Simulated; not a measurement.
**BrH: active-space calculation**

Aim: an active-space calculation, for BrH, run from a script. SMILES: Br.

Program: the Python package of the program. The levels of theory stand in the script. These are calculated values, not measurements.

## (1) Starting point

Bond lengths: Br1–H2 1.401 Å.

No structure file is read: the coordinates are typed or built in the script.

## (2) The script

File cas_brh.py:

```python
"""Active-space calculation on BrH."""

import logging
import sys

import dft as az

logging.basicConfig(stream=sys.stdout, format="%(levelname)s %(message)s")
log = logging.getLogger("dft_job")
log.setLevel(logging.INFO)

GEOMETRY = """
Br   -0.59490    0.21495   -0.30084
H     0.59490   -0.21495    0.30084
"""


def main() -> None:
    brh = az.Crystal.molecule()
    for line in GEOMETRY.strip().splitlines():
        symbol, *xyz = line.split()
        brh = brh.atom(symbol, [float(v) for v in xyz])

    calc = (
        brh.calculation()
        .basis(gaussian="def2-SVP")
        .correlation(active_electrons=2, active_orbitals=2)
    )
    for method in [None, "sc_nevpt2"]:
        summary = (calc if method is None else calc.correlation(method)).run(threads=1, pin="off").report
        space = summary["configurations"]
        state = space["states"][0]
        print(method or "casscf", f"total {summary['free_energy_ev'] / 27.211386246:.6f} Ha, active-space state {state['energy']['hartree']:.6f} Ha, mean field {summary['reference_energy_ev'] / 27.211386246:.6f} Ha")
        print("  determinants", state["n_determinants"], " natural occupations", [round(n, 3) for n in space["natural_occupations"]])


if __name__ == "__main__":
    main()
```

## (3) Running it

Command:

```sh
python cas_brh.py
```

The program printed:

```text
casscf total -2572.701433 Ha, active-space state -2572.701433 Ha, mean field -2572.684992 Ha
  determinants 4  natural occupations [1.973, 0.027]
sc_nevpt2 total -2572.926899 Ha, active-space state -2572.701429 Ha, mean field -2572.684992 Ha
  determinants 4  natural occupations [1.973, 0.027]
```

Wall time 1.1 s (1 thread of AMD EPYC 9R45 (Zen 5), shared host); peak memory 0.15 GiB.

Lines on the test bed's own set-up are left out of the output.

## (4) Run by run

The 2 runs, in the order started:

```
run     method  energy (eV)  SCF cycles  CPU time (s)
  1    not set  -70006.7724          11          0.29
  2  sc_nevpt2  -70012.9076          12          0.42
```

## (5) Outcome

```
           quantity         value
natural occupations  1.973, 0.027
      runs compared             2
```

What this shows: The natural occupations stay near whole numbers, so one determinant describes the state well. Both runs converged (11 to 12 cycles). The geometry is a force-field or estimated start, not a minimum of this method, and the basis set is short of its limit. The active space starts as a window about the frontier orbitals and is then optimised, not chosen by chemistry.
